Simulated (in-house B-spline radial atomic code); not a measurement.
# Nd¹⁷⁺: excited configurations in jj coupling

Wanted: excitation energies of Nd¹⁷⁺ as differences of total energies (ΔSCF).

The numbers are computed with in-house B-spline radial atomic code version 1 (Dirac-Hartree-Fock, average of configuration, Fermi nucleus, basis-set limit), except any that are marked as measured or tabulated.

**1. What is computed**

```
element       : neodymium (Z = 60)
charge        : +17
electrons     : 43
configuration : 1s2 2s2 2p6 3s2 3p6 3d10 4s2 4p6 4d-4 4d+3
Hamiltonian   : Dirac-Coulomb
nucleus       : Fermi, rms radius 4.912 fm
```

In configurations, a minus sign after the shell means j = l − 1/2 and a plus sign j = l + 1/2; the count of electrons follows.

Settings of the run:

```ini
Z = 60
electrons = 43.0
configuration = 1s2 2s2 2p6 3s2 3p6 3d10 4s2 4p6 4d-4 4d+3
hamiltonian = dirac
method = hf
spin_polarised = False
nucleus = fermi
rms_radius = 4.9123
mass_number = 142
atomic_mass = 141.907728824
speed_of_light = 137.035999084
```

The reference is known from an earlier run: -9523.005740 hartree in all. Up to eight levels, counted from the top:

| orbital | occupation | energy (eV) | <r> (bohr) |
| --- | --- | --- | --- |
| 3p3/2 | 4 | -1725.00 | 0.2662 |
| 3d3/2 | 4 | -1428.21 | 0.2376 |
| 3d5/2 | 6 | -1403.26 | 0.2419 |
| 4s1/2 | 2 | -706.16 | 0.5852 |
| 4p1/2 | 2 | -639.11 | 0.5951 |
| 4p3/2 | 4 | -607.47 | 0.6169 |
| 4d3/2 | 4 | -495.96 | 0.6363 |
| 4d5/2 | 3 | -490.20 | 0.6431 |

**2. Run with 1s2 2s2 2p6 3s2 3p6 3d10 4s2 4p6 4d-1 4d+5 5d+1**

Changes to the settings of step 1:

```diff
@@ -2,3 +2,3 @@
 electrons = 43.0
-configuration = 1s2 2s2 2p6 3s2 3p6 3d10 4s2 4p6 4d-4 4d+3
+configuration = 1s2 2s2 2p6 3s2 3p6 3d10 4s2 4p6 4d-1 4d+5 5d+1
 hamiltonian = dirac
```

Main fields of the result record, rounded:

```text
{
  "status": "converged",
  "iterations": 9,
  "energy [hartree]": {"total": -9514.00780938, "kinetic": 10266.639659, "nuclear": -22588.3648336, "coulomb": 3010.38998593, "exact_exchange": -202.672620744},
  "breit [hartree]": {"gaunt": 9.23825, "retardation": -0.9646738, "frequency_dependence": -0.1130704},
  "qed [hartree]": {"self_energy": 6.416157, "uehling": -0.9748571, "wichmann_kroll": 0.02764348},
  "recoil [hartree]": 0.02429178,
  "total_with_corrections [hartree]": -9500.35406872,
  "orbitals [hartree, bohr; first row names the columns]": [
    ["name", "occ", "eps", "<r>"],
    ["1s1/2", 2.0, -1625.9921, 0.023625],
    ["2s1/2", 2.0, -280.10216, 0.10036],
    ["2p1/2", 2.0, -265.14281, 0.084284],
    ["2p3/2", 4.0, -246.03754, 0.090662],
    ["3s1/2", 2.0, -74.389101, 0.26407],
    ["3p1/2", 2.0, -67.995595, 0.254],
    ["3p3/2", 4.0, -64.077873, 0.26604],
    ["3d3/2", 4.0, -53.057455, 0.23803],
    ["3d5/2", 6.0, -52.31635, 0.24157],
    ["4s1/2", 2.0, -26.421261, 0.58209],
    ["4p1/2", 2.0, -23.626998, 0.59183],
    ["4p3/2", 4.0, -22.906779, 0.61238],
    ["4d3/2", 1.0, -18.652199, 0.62982],
    ["4d5/2", 5.0, -18.510589, 0.63602],
    ["5d5/2", 1.0, -9.5284505, 1.2891]
  ],
  "sum_r [bohr^k]": {"-1": 376.4807, "1": 15.1774, "2": 9.268292},
  "energy_minus_base [hartree]": 8.99793069,
  "energy_minus_base_with_corrections [hartree]": 8.98446845
}
```

Wall time 0.59 s (1 thread, shared host).

energy_minus_base is the energy less that of the reference run.

**3. Run with 1s2 2s2 2p6 3s2 3p6 3d10 4s2 4p-2 4p+3 4d-1 4d+6 6g+1**

Changes to the settings of step 2:

```diff
@@ -2,3 +2,3 @@
 electrons = 43.0
-configuration = 1s2 2s2 2p6 3s2 3p6 3d10 4s2 4p6 4d-1 4d+5 5d+1
+configuration = 1s2 2s2 2p6 3s2 3p6 3d10 4s2 4p-2 4p+3 4d-1 4d+6 6g+1
 hamiltonian = dirac
```

Results of the run:

```text
{
  "status": "converged",
  "iterations": 9,
  "energy [hartree]": {"total": -9504.66854259, "kinetic": 10256.8157747, "nuclear": -22552.7503387, "coulomb": 2993.1881931, "exact_exchange": -201.922171669},
  "breit [hartree]": {"gaunt": 9.219971, "retardation": -0.9613478, "frequency_dependence": -0.1120564},
  "qed [hartree]": {"self_energy": 6.414772, "uehling": -0.9749115, "wichmann_kroll": 0.02764471},
  "recoil [hartree]": 0.02427884,
  "total_with_corrections [hartree]": -9491.03019147,
  "orbitals [hartree, bohr; first row names the columns]": [
    ["name", "occ", "eps", "<r>"],
    ["1s1/2", 2.0, -1626.556, 0.023625],
    ["2s1/2", 2.0, -280.56221, 0.10035],
    ["2p1/2", 2.0, -265.61786, 0.084273],
    ["2p3/2", 4.0, -246.50096, 0.090663],
    ["3s1/2", 2.0, -74.793025, 0.26402],
    ["3p1/2", 2.0, -68.410274, 0.25392],
    ["3p3/2", 4.0, -64.46653, 0.26637],
    ["3d3/2", 4.0, -53.47228, 0.23793],
    ["3d5/2", 6.0, -52.742878, 0.24105],
    ["4s1/2", 2.0, -26.66735, 0.58141],
    ["4p1/2", 2.0, -23.934331, 0.59082],
    ["4p3/2", 3.0, -23.30183, 0.61081],
    ["4d3/2", 1.0, -18.965452, 0.62812],
    ["4d5/2", 6.0, -18.765943, 0.63555],
    ["6g9/2", 1.0, -4.6375067, 2.3238]
  ],
  "sum_r [bohr^k]": {"-1": 375.8871, "1": 16.22068, "2": 13.56269},
  "energy_minus_base [hartree]": 18.3371975,
  "energy_minus_base_with_corrections [hartree]": 18.3083457
}
```

It took 0.91 s on 1 thread, shared host.

**4. Configuration 1s2 2s2 2p6 3s2 3p6 3d10 4s2 4p6 4d-2 4d+4 8p+1**

Changes to the settings of step 3:

```diff
@@ -2,3 +2,3 @@
 electrons = 43.0
-configuration = 1s2 2s2 2p6 3s2 3p6 3d10 4s2 4p-2 4p+3 4d-1 4d+6 6g+1
+configuration = 1s2 2s2 2p6 3s2 3p6 3d10 4s2 4p6 4d-2 4d+4 8p+1
 hamiltonian = dirac
```

Results of the run:

```text
{
  "status": "converged",
  "iterations": 9,
  "energy [hartree]": {"total": -9508.07905813, "kinetic": 10261.1627315, "nuclear": -22554.1244259, "coulomb": 2986.72007726, "exact_exchange": -201.837440985},
  "breit [hartree]": {"gaunt": 9.24145, "retardation": -0.9643821, "frequency_dependence": -0.113032},
  "qed [hartree]": {"self_energy": 6.415907, "uehling": -0.9748847, "wichmann_kroll": 0.02764428},
  "recoil [hartree]": 0.02428426,
  "total_with_corrections [hartree]": -9494.4220718,
  "orbitals [hartree, bohr; first row names the columns]": [
    ["name", "occ", "eps", "<r>"],
    ["1s1/2", 2.0, -1626.5678, 0.023625],
    ["2s1/2", 2.0, -280.68331, 0.10036],
    ["2p1/2", 2.0, -265.75614, 0.084289],
    ["2p3/2", 4.0, -246.60097, 0.090656],
    ["3s1/2", 2.0, -74.945821, 0.26402],
    ["3p1/2", 2.0, -68.564125, 0.25398],
    ["3p3/2", 4.0, -64.629102, 0.26594],
    ["3d3/2", 4.0, -53.6606, 0.23787],
    ["3d5/2", 6.0, -52.846489, 0.24157],
    ["4s1/2", 2.0, -26.929442, 0.58143],
    ["4p1/2", 2.0, -24.252737, 0.59081],
    ["4p3/2", 4.0, -23.351594, 0.61162],
    ["4d3/2", 2.0, -19.170771, 0.62819],
    ["4d5/2", 4.0, -18.993169, 0.63491],
    ["8p3/2", 1.0, -3.4355548, 3.8927]
  ],
  "sum_r [bohr^k]": {"-1": 375.9101, "1": 17.75948, "2": 24.2589},
  "energy_minus_base [hartree]": 14.9266819,
  "energy_minus_base_with_corrections [hartree]": 14.9164654
}
```

It took 0.92 s on 1 thread, shared host.

**5. Configuration 1s2 2s2 2p6 3s2 3p6 3d-3 3d+6 4s2 4p6 4d-1 4d+6 8f+1**

Changes to the settings of step 4:

```diff
@@ -2,3 +2,3 @@
 electrons = 43.0
-configuration = 1s2 2s2 2p6 3s2 3p6 3d10 4s2 4p6 4d-2 4d+4 8p+1
+configuration = 1s2 2s2 2p6 3s2 3p6 3d-3 3d+6 4s2 4p6 4d-1 4d+6 8f+1
 hamiltonian = dirac
```

Results of the run:

```text
{
  "status": "converged",
  "iterations": 9,
  "energy [hartree]": {"total": -9473.32978775, "kinetic": 10225.6382484, "nuclear": -22437.3564132, "coulomb": 2937.50483965, "exact_exchange": -199.11646264},
  "breit [hartree]": {"gaunt": 9.190039, "retardation": -0.9610776, "frequency_dependence": -0.1136339},
  "qed [hartree]": {"self_energy": 6.421789, "uehling": -0.9753739, "wichmann_kroll": 0.02765817},
  "recoil [hartree]": 0.02429023,
  "total_with_corrections [hartree]": -9459.71609664,
  "orbitals [hartree, bohr; first row names the columns]": [
    ["name", "occ", "eps", "<r>"],
    ["1s1/2", 2.0, -1628.5643, 0.023626],
    ["2s1/2", 2.0, -282.63004, 0.1003],
    ["2p1/2", 2.0, -267.59455, 0.084201],
    ["2p3/2", 4.0, -248.62741, 0.090614],
    ["3s1/2", 2.0, -76.122769, 0.26275],
    ["3p1/2", 2.0, -69.593972, 0.25261],
    ["3p3/2", 4.0, -65.842911, 0.26434],
    ["3d3/2", 3.0, -54.98742, 0.23561],
    ["3d5/2", 6.0, -54.294615, 0.23884],
    ["4s1/2", 2.0, -27.333738, 0.57613],
    ["4p1/2", 2.0, -24.490001, 0.58497],
    ["4p3/2", 4.0, -23.82476, 0.60483],
    ["4d3/2", 1.0, -19.456313, 0.6206],
    ["4d5/2", 6.0, -19.346786, 0.62589],
    ["8f7/2", 1.0, -2.835273, 4.4304]
  ],
  "sum_r [bohr^k]": {"-1": 373.9639, "1": 18.55453, "2": 29.73028},
  "energy_minus_base [hartree]": 49.6759523,
  "energy_minus_base_with_corrections [hartree]": 49.6224405
}
```

Wall time 1 s (1 thread, shared host).

**6. Run with 1s2 2s2 2p6 3s2 3p6 3d10 4s2 4p6 4d-3 4d+3 6g-1**

Changes to the settings of step 5:

```diff
@@ -2,3 +2,3 @@
 electrons = 43.0
-configuration = 1s2 2s2 2p6 3s2 3p6 3d-3 3d+6 4s2 4p6 4d-1 4d+6 8f+1
+configuration = 1s2 2s2 2p6 3s2 3p6 3d10 4s2 4p6 4d-3 4d+3 6g-1
 hamiltonian = dirac
```

Results of the run:

```text
{
  "status": "converged",
  "iterations": 9,
  "energy [hartree]": {"total": -9509.46072074, "kinetic": 10262.8775229, "nuclear": -22565.707869, "coulomb": 2995.32116162, "exact_exchange": -201.951536279},
  "breit [hartree]": {"gaunt": 9.244619, "retardation": -0.964102, "frequency_dependence": -0.1128726},
  "qed [hartree]": {"self_energy": 6.415287, "uehling": -0.9748838, "wichmann_kroll": 0.02764424},
  "recoil [hartree]": 0.02429348,
  "total_with_corrections [hartree]": -9495.80073618,
  "orbitals [hartree, bohr; first row names the columns]": [
    ["name", "occ", "eps", "<r>"],
    ["1s1/2", 2.0, -1626.3728, 0.023625],
    ["2s1/2", 2.0, -280.48453, 0.10036],
    ["2p1/2", 2.0, -265.58744, 0.084295],
    ["2p3/2", 4.0, -246.38583, 0.090653],
    ["3s1/2", 2.0, -74.741759, 0.26401],
    ["3p1/2", 2.0, -68.370667, 0.254],
    ["3p3/2", 4.0, -64.419402, 0.2659],
    ["3d3/2", 4.0, -53.498256, 0.23778],
    ["3d5/2", 6.0, -52.617343, 0.24161],
    ["4s1/2", 2.0, -26.723126, 0.58158],
    ["4p1/2", 2.0, -24.166353, 0.59084],
    ["4p3/2", 4.0, -23.088055, 0.61204],
    ["4d3/2", 3.0, -18.98566, 0.62855],
    ["4d5/2", 3.0, -18.77964, 0.63536],
    ["6g7/2", 1.0, -4.6316735, 2.3275]
  ],
  "sum_r [bohr^k]": {"-1": 376.1031, "1": 16.19176, "2": 13.53},
  "energy_minus_base [hartree]": 13.5450193,
  "energy_minus_base_with_corrections [hartree]": 13.537801
}
```

It took 0.9 s on 1 thread, shared host.

**7. Configuration 1s2 2s2 2p6 3s2 3p6 3d10 4s2 4p6 4d-3 4d+4**

Changes to the settings of step 6:

```diff
@@ -2,3 +2,3 @@
 electrons = 43.0
-configuration = 1s2 2s2 2p6 3s2 3p6 3d10 4s2 4p6 4d-3 4d+3 6g-1
+configuration = 1s2 2s2 2p6 3s2 3p6 3d10 4s2 4p6 4d-3 4d+4
 hamiltonian = dirac
```

Results of the run:

```text
{
  "status": "converged",
  "iterations": 9,
  "energy [hartree]": {"total": -9522.81079042, "kinetic": 10275.904827, "nuclear": -22632.0336555, "coulomb": 3037.09022561, "exact_exchange": -203.772187571},
  "breit [hartree]": {"gaunt": 9.249394, "retardation": -0.9652905, "frequency_dependence": -0.1128184},
  "qed [hartree]": {"self_energy": 6.414377, "uehling": -0.9747427, "wichmann_kroll": 0.02764023},
  "recoil [hartree]": 0.02428799,
  "total_with_corrections [hartree]": -9509.14794247,
  "orbitals [hartree, bohr; first row names the columns]": [
    ["name", "occ", "eps", "<r>"],
    ["1s1/2", 2.0, -1625.2521, 0.023625],
    ["2s1/2", 2.0, -279.3676, 0.10036],
    ["2p1/2", 2.0, -264.45509, 0.0843],
    ["2p3/2", 4.0, -245.27376, 0.090665],
    ["3s1/2", 2.0, -73.727487, 0.26421],
    ["3p1/2", 2.0, -67.347329, 0.25422],
    ["3p3/2", 4.0, -63.409524, 0.26619],
    ["3d3/2", 4.0, -52.458629, 0.23809],
    ["3d5/2", 6.0, -51.606743, 0.24188],
    ["4s1/2", 2.0, -25.957272, 0.58512],
    ["4p1/2", 2.0, -23.376963, 0.59514],
    ["4p3/2", 4.0, -22.386972, 0.61667],
    ["4d3/2", 3.0, -18.21719, 0.63585],
    ["4d5/2", 4.0, -18.029397, 0.64292]
  ],
  "sum_r [bohr^k]": {"-1": 377.2085, "1": 14.59096, "2": 7.964494},
  "energy_minus_base [hartree]": 0.194949655,
  "energy_minus_base_with_corrections [hartree]": 0.190594705
}
```

Run time: 0.52 s. Hardware: 1 thread, shared host.

**8. 1s2 2s2 2p6 3s2 3p6 3d10 4s2 4p6 4d-1 4d+6**

Changes to the settings of step 7:

```diff
@@ -2,3 +2,3 @@
 electrons = 43.0
-configuration = 1s2 2s2 2p6 3s2 3p6 3d10 4s2 4p6 4d-3 4d+4
+configuration = 1s2 2s2 2p6 3s2 3p6 3d10 4s2 4p6 4d-1 4d+6
 hamiltonian = dirac
```

Results of the run:

```text
{
  "status": "converged",
  "iterations": 9,
  "energy [hartree]": {"total": -9522.49198128, "kinetic": 10274.8771912, "nuclear": -22629.7498255, "coulomb": 3037.28353026, "exact_exchange": -204.902877215},
  "breit [hartree]": {"gaunt": 9.241395, "retardation": -0.9652889, "frequency_dependence": -0.1130191},
  "qed [hartree]": {"self_energy": 6.415421, "uehling": -0.9747515, "wichmann_kroll": 0.02764048},
  "recoil [hartree]": 0.02428764,
  "total_with_corrections [hartree]": -9508.83629602,
  "orbitals [hartree, bohr; first row names the columns]": [
    ["name", "occ", "eps", "<r>"],
    ["1s1/2", 2.0, -1625.2909, 0.023625],
    ["2s1/2", 2.0, -279.39933, 0.10036],
    ["2p1/2", 2.0, -264.43151, 0.084287],
    ["2p3/2", 4.0, -245.33791, 0.090669],
    ["3s1/2", 2.0, -73.750083, 0.2642],
    ["3p1/2", 2.0, -67.351091, 0.25414],
    ["3p3/2", 4.0, -63.441805, 0.26624],
    ["3d3/2", 4.0, -52.403427, 0.23824],
    ["3d5/2", 6.0, -51.681419, 0.24138],
    ["4s1/2", 2.0, -25.969314, 0.58501],
    ["4p1/2", 2.0, -23.155998, 0.59534],
    ["4p3/2", 4.0, -22.512, 0.61619],
    ["4d3/2", 1.0, -18.198186, 0.6358],
    ["4d5/2", 6.0, -18.057941, 0.64291]
  ],
  "sum_r [bohr^k]": {"-1": 377.1705, "1": 14.60076, "2": 7.978594},
  "energy_minus_base [hartree]": 0.513758796,
  "energy_minus_base_with_corrections [hartree]": 0.502241157
}
```

Run time: 0.5 s. Hardware: 1 thread, shared host.

**9. Energies above the reference**

| net move | configuration | energy above the reference (eV) | with Breit, QED, recoil (eV) | largest <r> (bohr) |
| --- | --- | --- | --- | --- |
| 4d3/2 → 4d5/2 | 1s2 2s2 2p6 3s2 3p6 3d10 4s2 4p6 4d-3 4d+4 | 5.305 | 5.186 | 0.643 |
| 3×4d3/2 → 3×4d5/2 | 1s2 2s2 2p6 3s2 3p6 3d10 4s2 4p6 4d-1 4d+6 | 13.980 | 13.667 | 0.643 |
| 3×4d3/2 → 2×4d5/2, 5d5/2 | 1s2 2s2 2p6 3s2 3p6 3d10 4s2 4p6 4d-1 4d+5 5d+1 | 244.85 | 244.48 | 1.29 |
| 4d3/2 → 6g7/2 | 1s2 2s2 2p6 3s2 3p6 3d10 4s2 4p6 4d-3 4d+3 6g-1 | 368.58 | 368.38 | 2.33 |
| 2×4d3/2 → 4d5/2, 8p3/2 | 1s2 2s2 2p6 3s2 3p6 3d10 4s2 4p6 4d-2 4d+4 8p+1 | 406.18 | 405.90 | 3.89 |
| 3×4d3/2, 4p3/2 → 3×4d5/2, 6g9/2 | 1s2 2s2 2p6 3s2 3p6 3d10 4s2 4p-2 4p+3 4d-1 4d+6 6g+1 | 498.98 | 498.20 | 2.32 |
| 3d3/2, 3×4d3/2 → 3×4d5/2, 8f7/2 | 1s2 2s2 2p6 3s2 3p6 3d-3 3d+6 4s2 4p6 4d-1 4d+6 8f+1 | 1351.75 | 1350.30 | 4.43 |

**Reading.** The energies run from 5.305 eV (4d3/2 → 4d5/2) to 1351.75 eV (3d3/2, 3×4d3/2 → 3×4d5/2, 8f7/2). 1 of them lies more than 2 % above the ionisation threshold that Koopmans' theorem gives (490.20 eV), where such states can decay by emitting an electron. Two partly filled shells share a symmetry and can mix in the average, which may lower the energy, for: 3×4d3/2 → 2×4d5/2, 5d5/2; 3d3/2, 3×4d3/2 → 3×4d5/2, 8f7/2. These are averages over configurations, without correlation, not spectroscopic levels.
